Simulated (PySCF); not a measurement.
# FeH6S6 (-2): ligand-field states, part 2 of 3

PySCF 2.14.0. Atoms count from 0.

### 5 Ligand-field states: state-averaged CASSCF (bond length × 0.98) in water

What the job is given:

```
{"job": {"kind": "lf", "basis": {"metal": "x2c-TZVPall", "ligand": "x2c-SVPall"}, "nevpt": true, "solvent": "water", "reuse": true}, "charge": -2, "metal": "Fe", "open_shell": "d4"}
Fe     0.000000     0.000000     0.000000
S      0.000000     0.000000     2.278500
H      1.320000     0.000000     2.528500
S      0.000000     0.000000    -2.278500
H     -1.320000     0.000000    -2.528500
S      2.278500     0.000000     0.000000
H      2.528500     1.320000     0.000000
S     -2.278500     0.000000     0.000000
H     -2.528500    -1.320000     0.000000
S      0.000000     2.278500     0.000000
H      0.000000     2.528500     1.320000
S     -0.000000    -2.278500     0.000000
H     -0.000000    -2.528500    -1.320000
```

With the program's defaults for keys left out, this is: state-averaged CASSCF of the metal d shell, SC-NEVPT2 on the averaged canonical orbitals, state-interaction spin-orbit coupling.

The program printed:

```text
basis functions 186, electrons 130, active (4e, 5o)
start from the orbitals of the previous structure
stage 1: DIIS on the effective Fock matrix, level shift 0.30
cycle   1  E = -3663.8559166489  dE = -3.664e+03  max|g| = 2.301e+00
cycle   2  E = -3665.4636815493  dE = -1.608e+00  max|g| = 3.072e-01
cycle   3  E = -3664.2894151392  dE =  1.174e+00  max|g| = 7.169e-01
cycle   4  E = -3664.0919102154  dE =  1.975e-01  max|g| = 9.420e-01
cycle   5  E = -3662.9244618122  dE =  1.167e+00  max|g| = 1.570e+00
cycle   6  E = -3661.8158968067  dE =  1.109e+00  max|g| = 2.105e+00
cycle   7  E = -3660.9417757625  dE =  8.741e-01  max|g| = 2.309e+00
cycle   8  E = -3660.2296671929  dE =  7.121e-01  max|g| = 2.219e+00
cycle   9  E = -3659.6671357995  dE =  5.625e-01  max|g| = 2.301e+00
cycle  10  E = -3659.4126461257  dE =  2.545e-01  max|g| = 2.230e+00
cycle  11  E = -3659.1913027135  dE =  2.213e-01  max|g| = 2.291e+00
cycle  12  E = -3659.5604033750  dE = -3.691e-01  max|g| = 2.048e+00
cycle  13  E = -3662.8742474923  dE = -3.314e+00  max|g| = 1.739e+00
cycle  14  E = -3664.3741404909  dE = -1.500e+00  max|g| = 9.825e-01
cycle  15  E = -3665.3147542063  dE = -9.406e-01  max|g| = 3.834e-01
stage 2: quasi-Newton rotations from the point of smallest gradient
cycle  17  E = -3665.5675875511  dE = -1.039e-01  max|g| = 1.774e-01
cycle  19  E = -3665.5909646787  dE = -2.338e-02  max|g| = 7.016e-02
cycle  20  E = -3665.5972592895  dE = -6.295e-03  max|g| = 8.381e-03
cycle  21  E = -3665.5976887047  dE = -4.294e-04  max|g| = 5.489e-03
cycle  22  E = -3665.5977882834  dE = -9.958e-05  max|g| = 1.102e-03
cycle  23  E = -3665.5978031134  dE = -1.483e-05  max|g| = 5.678e-04
cycle  24  E = -3665.5978062126  dE = -3.099e-06  max|g| = 2.276e-04
cycle  25  E = -3665.5978067418  dE = -5.292e-07  max|g| = 1.087e-04
cycle  26  E = -3665.5978068996  dE = -1.578e-07  max|g| = 5.838e-05
cycle  27  E = -3665.5978069539  dE = -5.436e-08  max|g| = 3.737e-05
cycle  28  E = -3665.5978069661  dE = -1.216e-08  max|g| = 1.745e-05
cycle  29  E = -3665.5978069683  dE = -2.207e-09  max|g| = 4.776e-06
converged average energy = -3665.5978069683

 mult deg   label        CASSCF/cm-1   NEVPT2/cm-1
   3   1   3Ag                 0.0           0.0
   3   2   3Eg              -263.6         838.2
   1   2   1Eg             10768.1       15164.3
   1   1   1Ag             10656.4       15335.9
   1   2   1Eg             11249.5       25109.1
   5   2   5Eg            -13142.2       31853.2
   1   1   1Ag             14468.5       44395.2
   3   2   3Eg              1660.3       45278.4
   1   2   1Eg             21367.4       47907.3
   3   1   3Ag              9310.2       52125.5
   3   2   3Eg              9424.7       52145.9
   3   1   3Ag             10168.0       53400.3
   3   2   3Eg             10104.6       53450.8
   3   1   3Ag             10908.5       53756.7
   3   2   3Eg             12372.7       55258.3
   3   1   3Ag             11373.4       55270.0
   1   1   1Ag             15613.3       57677.8
   1   2   1Eg             15562.3       57942.6
   1   1   1Ag             15183.4       59003.1
   1   2   1Eg             17992.6       60889.7
   1   1   1Ag             17830.5       60966.7
   3   2   3Eg             23927.5       70385.8
   3   1   3Ag             23985.7       70641.9
   1   1   1Ag             42291.8       70840.8
   3   2   3Eg             25250.4       71286.3
   3   1   3Ag             25402.8       71462.3
   1   1   1Ag             39229.5       73275.3
   1   2   1Eg             33062.8       74268.2
   1   1   1Ag             33375.2       74540.6
   5   1   5Ag             14725.6       75936.4
   5   2   5Eg             14876.8       76035.5
   1   2   1Eg             34308.8       80071.9
   1   1   1Ag             34526.7       81053.4
   3   1   3Ag             30263.0       83351.2
   3   2   3Eg             30273.5       83657.7
   3   1   3Ag             28120.3       83860.3
   3   2   3Eg             28056.9       83956.8
   1   1   1Ag             36705.3       84514.4
   3   2   3Eg             33862.0       84935.6
   3   1   3Ag             33773.5       85066.4
   1   2   1Eg             36812.1       85509.0
   3   2   3Eg             45680.5       91395.4
   3   1   3Ag             45760.3       91442.9
   3   2   3Eg             41798.4       91557.6
   3   1   3Ag             42184.4       91809.4
   1   2   1Eg             87839.0       93174.7
   1   2   1Eg             38636.1       93770.7
   3   2   3Eg             37567.6       93817.2
   1   2   1Eg             45197.3       95292.6
   1   1   1Ag             45224.6       95357.0
   3   2   3Eg             77120.8       96287.2
   3   1   3Ag             76758.4       96517.6
   1   1   1Ag             87316.4       97172.7
   3   2   3Eg             70884.5       97240.8
   3   1   3Ag             70661.6       97411.1
   1   1   1Ag             48911.4       97786.9
   1   2   1Eg             48986.3       97934.0
   1   1   1Ag             47362.5       98834.4
   1   2   1Eg             74996.7       99804.2
   1   1   1Ag             74730.5       99851.4

spin-orbit levels / cm-1
      0.00  x1  3Ag 0.91 3Eg 0.08
     46.77  x2  3Ag 0.97 3Eg 0.03
    750.79  x1  3Eg 1.00
    810.05  x1  3Eg 0.91 3Ag 0.08
    941.18  x2  3Eg 0.97 3Ag 0.03
   1073.94  x2  3Eg 1.00
  15248.07  x2  1Eg 1.00
  15419.67  x1  1Ag 1.00
  25186.79  x2  1Eg 1.00
  31923.25  x2  5Eg 1.00
  31926.66  x1  5Eg 1.00
  31927.30  x1  5Eg 1.00
  31930.98  x2  5Eg 1.00
  31935.16  x2  5Eg 1.00
  31939.50  x2  5Eg 1.00
  44461.87  x1  1Ag 0.99
  45349.13  x2  3Eg 1.00
  45354.82  x1  3Eg 1.00
  45355.13  x2  3Eg 1.00
  45357.08  x1  3Eg 1.00
  47968.62  x2  1Eg 1.00
  51847.70  x1  3Eg 0.65 3Ag 0.35
  52025.11  x2  3Ag 0.53 3Eg 0.47
  52031.11  x1  3Eg 1.00
  52387.39  x1  3Ag 0.65 3Eg 0.35
  52395.64  x2  3Eg 0.57 3Ag 0.42
  52410.80  x2  3Eg 0.95 3Ag 0.04
  53386.47  x1  3Ag 0.74 3Eg 0.26
  53396.90  x2  3Ag 0.61 3Eg 0.38
  53413.90  x2  3Eg 0.99
```

Run time: 26 s. Hardware: 1 thread of Arm Neoverse V1, shared host; peak memory 0.57 GiB.

Warnings kept with the result: an active orbital is not mainly the metal shell.

An active orbital is only 57 % metal, under the run's own bar for a metal shell, so levels, ζ, ground spin and magnetism of this run may not be those of the metal's shell and are not read here.

### 6 Ligand-field states: state-averaged CASSCF (bond length × 1.02) in water

What the job is given:

```
{"job": {"kind": "lf", "basis": {"metal": "x2c-TZVPall", "ligand": "x2c-SVPall"}, "nevpt": true, "solvent": "water", "reuse": true}, "charge": -2, "metal": "Fe", "open_shell": "d4"}
Fe     0.000000     0.000000     0.000000
S      0.000000     0.000000     2.371500
H      1.320000     0.000000     2.621500
S      0.000000     0.000000    -2.371500
H     -1.320000     0.000000    -2.621500
S      2.371500     0.000000     0.000000
H      2.621500     1.320000     0.000000
S     -2.371500     0.000000     0.000000
H     -2.621500    -1.320000     0.000000
S      0.000000     2.371500     0.000000
H      0.000000     2.621500     1.320000
S     -0.000000    -2.371500     0.000000
H     -0.000000    -2.621500    -1.320000
```

Level: state-averaged CASSCF of the metal d shell, SC-NEVPT2 on the averaged canonical orbitals, state-interaction spin-orbit coupling.

The program printed:

```text
basis functions 186, electrons 130, active (4e, 5o)
start from the orbitals of the previous structure
stage 1: DIIS on the effective Fock matrix, level shift 0.30
cycle   1  E = -3663.4825777918  dE = -3.663e+03  max|g| = 2.738e+00
cycle   2  E = -3665.0376370294  dE = -1.555e+00  max|g| = 6.666e-01
cycle   3  E = -3664.7546603639  dE =  2.830e-01  max|g| = 1.211e+00
cycle   4  E = -3665.4665021082  dE = -7.118e-01  max|g| = 3.758e-01
cycle   5  E = -3665.3516074824  dE =  1.149e-01  max|g| = 4.841e-01
cycle   6  E = -3665.1267427738  dE =  2.249e-01  max|g| = 6.757e-01
cycle   7  E = -3665.5816716891  dE = -4.549e-01  max|g| = 6.534e-02
cycle   8  E = -3665.4486507568  dE =  1.330e-01  max|g| = 3.911e-01
cycle   9  E = -3665.3945200013  dE =  5.413e-02  max|g| = 2.339e-01
cycle  10  E = -3665.3452129009  dE =  4.931e-02  max|g| = 1.734e-01
cycle  11  E = -3665.2512303662  dE =  9.398e-02  max|g| = 3.081e-01
cycle  12  E = -3665.1381555749  dE =  1.131e-01  max|g| = 4.794e-01
cycle  13  E = -3665.1285381599  dE =  9.617e-03  max|g| = 4.361e-01
cycle  14  E = -3665.1888539185  dE = -6.032e-02  max|g| = 4.311e-01
cycle  15  E = -3665.2050779866  dE = -1.622e-02  max|g| = 4.310e-01
stage 2: quasi-Newton rotations from the point of smallest gradient
cycle  17  E = -3665.6068275146  dE = -2.516e-02  max|g| = 6.838e-02
cycle  19  E = -3665.6185944424  dE = -1.177e-02  max|g| = 9.711e-02
cycle  20  E = -3665.6277312257  dE = -9.137e-03  max|g| = 2.218e-02
cycle  21  E = -3665.6308056599  dE = -3.074e-03  max|g| = 2.005e-02
cycle  22  E = -3665.6316908019  dE = -8.851e-04  max|g| = 5.760e-03
cycle  23  E = -3665.6318198339  dE = -1.290e-04  max|g| = 2.274e-03
cycle  24  E = -3665.6318453741  dE = -2.554e-05  max|g| = 9.586e-04
cycle  25  E = -3665.6318482078  dE = -2.834e-06  max|g| = 2.825e-04
cycle  26  E = -3665.6318488267  dE = -6.188e-07  max|g| = 1.451e-04
cycle  27  E = -3665.6318490380  dE = -2.114e-07  max|g| = 1.267e-04
cycle  28  E = -3665.6318491340  dE = -9.596e-08  max|g| = 5.565e-05
cycle  29  E = -3665.6318491456  dE = -1.157e-08  max|g| = 1.572e-05
cycle  30  E = -3665.6318491472  dE = -1.652e-09  max|g| = 4.932e-06
converged average energy = -3665.6318491472

 mult deg   label        CASSCF/cm-1   NEVPT2/cm-1
   3   2   3Eg                 0.0           0.0
   3   1   3Ag               145.1         699.3
   1   1   1Ag             10996.9       21204.2
   1   2   1Eg             10939.4       23688.8
   1   2   1Eg             18856.8       25497.0
   5   2   5Eg            -19992.3       27969.0
   1   2   1Eg              8258.9       39373.4
   3   2   3Eg             -5460.1       41869.5
   3   1   3Ag              3540.0       43066.6
   3   2   3Eg              3627.3       43593.3
   1   1   1Ag              9732.1       45173.5
   1   1   1Ag             40515.7       48349.1
   1   2   1Eg              8874.5       48572.9
   3   1   3Ag              4047.8       49930.9
   3   2   3Eg              3993.3       50105.0
   3   1   3Ag              4789.0       50302.1
   1   1   1Ag              8734.1       51498.0
   3   1   3Ag              5062.7       52014.2
   3   2   3Eg              6071.9       52046.6
   1   1   1Ag              8931.8       52676.8
   1   2   1Eg             11747.6       54128.7
   1   1   1Ag             11531.4       57125.3
   1   2   1Eg             78688.3       62584.9
   1   1   1Ag             78009.1       65171.8
   3   2   3Eg             16144.3       70279.0
   1   1   1Ag             29785.0       70371.2
   3   1   3Ag             16155.4       70555.2
   5   1   5Ag              5203.1       70820.5
   5   2   5Eg              5382.4       70951.0
   1   2   1Eg             29717.7       71211.7
   1   2   1Eg             26510.2       71994.8
   1   1   1Ag             26780.9       72012.8
   3   2   3Eg             68129.2       72140.4
   3   2   3Eg             17361.4       72243.4
   3   1   3Ag             67735.0       72742.8
   3   1   3Ag             17499.2       72755.1
   3   1   3Ag             25128.8       75655.2
   3   2   3Eg             25321.5       75721.5
   3   1   3Ag             19223.6       75854.0
   3   2   3Eg             19107.4       75994.0
   3   1   3Ag             21205.9       76000.0
   3   2   3Eg             21080.2       76480.1
   3   2   3Eg             62013.7       77120.5
   3   1   3Ag             61782.5       77460.2
   1   2   1Eg             66057.6       78732.2
   1   1   1Ag             65759.7       78911.0
   1   2   1Eg             25417.1       81235.0
   1   1   1Ag             25493.1       82288.1
   3   2   3Eg             35871.0       82814.9
   3   1   3Ag             35871.4       82840.9
   1   1   1Ag             40040.5       84956.9
   3   2   3Eg             33548.4       85751.9
   3   1   3Ag             33990.9       86078.6
   1   2   1Eg             29431.5       87760.0
   1   2   1Eg             36238.2       88017.0
   1   1   1Ag             36243.1       88089.0
   3   2   3Eg             28423.5       88501.6
   1   1   1Ag             31289.7       88900.5
   1   2   1Eg             40194.6       91562.3
   1   1   1Ag             37932.9       92542.8

spin-orbit levels / cm-1
      0.00  x1  3Eg 0.99
     15.74  x1  3Eg 1.00
     70.45  x2  3Eg 0.99
    131.21  x2  3Eg 1.00
    772.79  x1  3Ag 0.99
    777.22  x2  3Ag 0.99
  21286.74  x1  1Ag 1.00
  23767.86  x2  1Eg 1.00
  25570.82  x2  1Eg 1.00
  28035.40  x2  5Eg 1.00
  28037.94  x1  5Eg 1.00
  28040.45  x1  5Eg 1.00
  28043.77  x2  5Eg 1.00
  28048.44  x2  5Eg 1.00
  28053.20  x2  5Eg 1.00
  39442.57  x2  1Eg 1.00
  41939.31  x2  3Eg 1.00
  41942.73  x1  3Eg 1.00
  41949.01  x2  3Eg 1.00
  41951.53  x1  3Eg 1.00
  42780.26  x1  3Ag 0.61 3Eg 0.37
  43024.05  x2  3Ag 0.84 3Eg 0.16
  43378.43  x1  3Eg 1.00
  43672.51  x1  3Eg 0.61 3Ag 0.38
  43798.84  x2  3Eg 0.84 3Ag 0.16
  43967.49  x2  3Eg 1.00
  45301.01  x1  1Ag 0.98
  48442.89  x1  1Ag 0.99
  48650.08  x2  1Eg 1.00
  49949.66  x1  3Ag 0.86 3Eg 0.14
```

Run time: 27 s. Hardware: 1 thread of Arm Neoverse V1, shared host; peak memory 0.55 GiB.

Warnings kept with the result: an active orbital is not mainly the metal shell.

An active orbital is only 56 % metal, under the run's own bar for a metal shell, so levels, ζ, ground spin and magnetism of this run may not be those of the metal's shell and are not read here.

### 7 Ligand-field states: state-averaged CASSCF (bond length × 1.05) in water

What the job is given:

```
{"job": {"kind": "lf", "basis": {"metal": "x2c-TZVPall", "ligand": "x2c-SVPall"}, "nevpt": true, "solvent": "water", "reuse": true}, "charge": -2, "metal": "Fe", "open_shell": "d4"}
Fe     0.000000     0.000000     0.000000
S      0.000000     0.000000     2.441300
H      1.320000     0.000000     2.691300
S      0.000000     0.000000    -2.441300
H     -1.320000     0.000000    -2.691300
S      2.441300     0.000000     0.000000
H      2.691300     1.320000     0.000000
S     -2.441300     0.000000     0.000000
H     -2.691300    -1.320000     0.000000
S      0.000000     2.441300     0.000000
H      0.000000     2.691300     1.320000
S     -0.000000    -2.441300     0.000000
H     -0.000000    -2.691300    -1.320000
```

Method: state-averaged CASSCF of the metal d shell, SC-NEVPT2 on the averaged canonical orbitals, state-interaction spin-orbit coupling.

The program printed:

```text
basis functions 186, electrons 130, active (4e, 5o)
start from the orbitals of the previous structure
stage 1: DIIS on the effective Fock matrix, level shift 0.30
cycle   1  E = -3664.7154685279  dE = -3.665e+03  max|g| = 1.772e+00
cycle   2  E = -3665.0832676220  dE = -3.678e-01  max|g| = 8.558e-01
cycle   3  E = -3664.2953276197  dE =  7.879e-01  max|g| = 1.540e+00
cycle   4  E = -3665.2071782619  dE = -9.119e-01  max|g| = 5.291e-01
cycle   5  E = -3665.2233684642  dE = -1.619e-02  max|g| = 4.992e-01
cycle   6  E = -3663.2500335728  dE =  1.973e+00  max|g| = 1.453e+00
cycle   7  E = -3660.8476124497  dE =  2.402e+00  max|g| = 2.705e+00
cycle   8  E = -3659.9168513554  dE =  9.308e-01  max|g| = 2.509e+00
cycle   9  E = -3659.6807221195  dE =  2.361e-01  max|g| = 2.333e+00
cycle  10  E = -3659.8280790370  dE = -1.474e-01  max|g| = 2.286e+00
cycle  11  E = -3659.8904840154  dE = -6.240e-02  max|g| = 2.281e+00
cycle  12  E = -3659.8812355250  dE =  9.248e-03  max|g| = 2.296e+00
cycle  13  E = -3659.8666805031  dE =  1.456e-02  max|g| = 2.322e+00
cycle  14  E = -3660.0072915300  dE = -1.406e-01  max|g| = 2.270e+00
cycle  15  E = -3661.3747259799  dE = -1.367e+00  max|g| = 2.027e+00
stage 2: quasi-Newton rotations from the point of smallest gradient
cycle  17  E = -3665.4965205202  dE = -2.732e-01  max|g| = 1.065e-01
cycle  18  E = -3665.5797369686  dE = -8.322e-02  max|g| = 1.434e-01
cycle  19  E = -3665.6030566786  dE = -2.332e-02  max|g| = 1.324e-01
cycle  20  E = -3665.6268845923  dE = -2.383e-02  max|g| = 5.012e-02
cycle  21  E = -3665.6341483300  dE = -7.264e-03  max|g| = 3.817e-02
cycle  22  E = -3665.6377201530  dE = -3.572e-03  max|g| = 3.332e-02
cycle  24  E = -3665.6392469654  dE = -1.527e-03  max|g| = 1.671e-02
cycle  26  E = -3665.6395012767  dE = -2.543e-04  max|g| = 5.373e-03
cycle  27  E = -3665.6396961808  dE = -1.949e-04  max|g| = 3.230e-03
cycle  28  E = -3665.6398088345  dE = -1.127e-04  max|g| = 1.831e-03
cycle  29  E = -3665.6398468353  dE = -3.800e-05  max|g| = 1.312e-03
cycle  30  E = -3665.6398618144  dE = -1.498e-05  max|g| = 4.951e-04
cycle  31  E = -3665.6398650339  dE = -3.219e-06  max|g| = 3.666e-04
cycle  32  E = -3665.6398659073  dE = -8.733e-07  max|g| = 1.446e-04
cycle  33  E = -3665.6398660901  dE = -1.828e-07  max|g| = 6.052e-05
cycle  34  E = -3665.6398661304  dE = -4.033e-08  max|g| = 2.781e-05
cycle  35  E = -3665.6398661386  dE = -8.147e-09  max|g| = 1.270e-05
cycle  36  E = -3665.6398661404  dE = -1.831e-09  max|g| = 6.732e-06
converged average energy = -3665.6398661404

 mult deg   label        CASSCF/cm-1   NEVPT2/cm-1
   3   1   3Ag                 0.0           0.0
   3   2   3Eg              -119.7        2492.2
   1   1   1Ag              8499.1       19399.4
   1   2   1Eg              8494.7       19881.3
   1   2   1Eg             70812.0       23905.0
   1   2   1Eg             16710.0       24678.4
   5   2   5Eg            -26554.5       25801.6
   1   1   1Ag             70125.6       27737.4
   1   1   1Ag             38380.9       34648.8
   3   2   3Eg             -3448.2       38227.5
   3   1   3Ag             -3500.0       39236.2
   3   2   3Eg            -12385.0       39491.8
   3   2   3Eg             60533.6       42266.2
   3   1   3Ag             60123.0       43896.7
   1   1   1Ag              4113.0       45840.7
   1   2   1Eg              3009.3       46365.3
   3   1   3Ag             -1445.8       47992.1
   3   2   3Eg              -294.5       48144.2
   3   1   3Ag             -2162.5       48287.3
   3   2   3Eg             -2196.0       48315.9
   3   1   3Ag             -1276.6       50087.6
   1   2   1Eg              2664.3       51873.0
   1   1   1Ag              2709.7       52564.4
   1   1   1Ag              2394.8       53656.7
   3   2   3Eg             54561.7       54247.9
   3   1   3Ag             54325.7       54495.9
   1   2   1Eg              5247.5       55548.9
   1   1   1Ag              5110.0       55616.6
   1   2   1Eg             58528.2       56030.3
   1   1   1Ag             58217.1       56181.9
   1   2   1Eg             23439.5       63208.7
   1   1   1Ag             23563.4       63918.4
   5   1   5Ag             -3206.3       67704.6
   5   2   5Eg             -3011.9       67862.8
   3   1   3Ag             17877.0       69362.2
   3   2   3Eg             18082.9       69746.6
   3   3   3T1g             8091.0       69846.9
   1   2   1Eg             19681.4       70079.5
   3   1   3Ag             11723.1       70173.2
   3   2   3Eg             11566.2       70325.7
   1   1   1Ag             19960.3       70456.3
   1   2   1Eg             16887.5       70999.6
   3   2   3Eg              9283.3       71420.6
   3   1   3Ag              9373.1       71898.3
   3   1   3Ag             12846.6       72484.9
   3   2   3Eg             12651.8       72637.2
   3   2   3Eg             27509.1       76887.0
   3   1   3Ag             27525.6       77249.0
   1   1   1Ag             16852.3       78109.8
   1   2   1Eg             21277.4       80627.6
   3   1   3Ag             25963.5       81075.7
   3   2   3Eg             25552.6       81148.9
   1   3   1T2g            28237.7       81338.9
   3   2   3Eg             20109.4       84977.5
   1   1   1Ag             23088.9       85601.1
   1   1   1Ag             32049.3       86907.0
   1   2   1Eg             32143.5       87104.6
   1   1   1Ag             29386.5       88713.8
   1   2   1Eg             48735.9       88956.9
   1   1   1Ag             48972.7       89034.1

spin-orbit levels / cm-1
      0.00  x1  3Ag 0.94 3Eg 0.05
     79.61  x2  3Ag 0.98
   2279.06  x1  3Eg 1.00
   2397.09  x1  3Eg 0.94 3Ag 0.05
   2682.02  x2  3Eg 0.98
   2975.37  x2  3Eg 1.00
  19524.98  x1  1Ag 1.00
  20007.05  x2  1Eg 1.00
  24042.87  x2  1Eg 1.00
  24823.39  x2  1Eg 1.00
  25935.56  x2  5Eg 1.00
  25938.07  x1  5Eg 1.00
  25941.41  x1  5Eg 1.00
  25944.80  x2  5Eg 1.00
  25949.65  x2  5Eg 1.00
  25954.26  x1  5Eg 1.00
  25954.37  x1  5Eg 1.00
  27873.72  x1  1Ag 1.00
  34801.03  x1  1Ag 1.00
  38337.14  x2  3Eg 1.00
  38364.17  x2  3Eg 1.00
  38392.71  x1  3Eg 1.00
  38399.63  x1  3Eg 1.00
  39364.00  x1  3Ag 0.94 3Eg 0.05
  39365.78  x2  3Ag 0.97 3Eg 0.03
  39628.72  x2  3Eg 0.99
  39631.19  x1  3Eg 1.00
  39644.65  x2  3Eg 0.97
  39655.49  x1  3Eg 0.94 3Ag 0.05
  42343.12  x1  3Eg 1.00
```

Run time: 30 s. Hardware: 1 thread of Arm Neoverse V1, shared host; peak memory 0.59 GiB.

Warnings kept with the result: an active orbital is not mainly the metal shell.

An active orbital is only 54 % metal, under the run's own bar for a metal shell, so levels, ζ, ground spin and magnetism of this run may not be those of the metal's shell and are not read here.

[end of part 2 of 3]
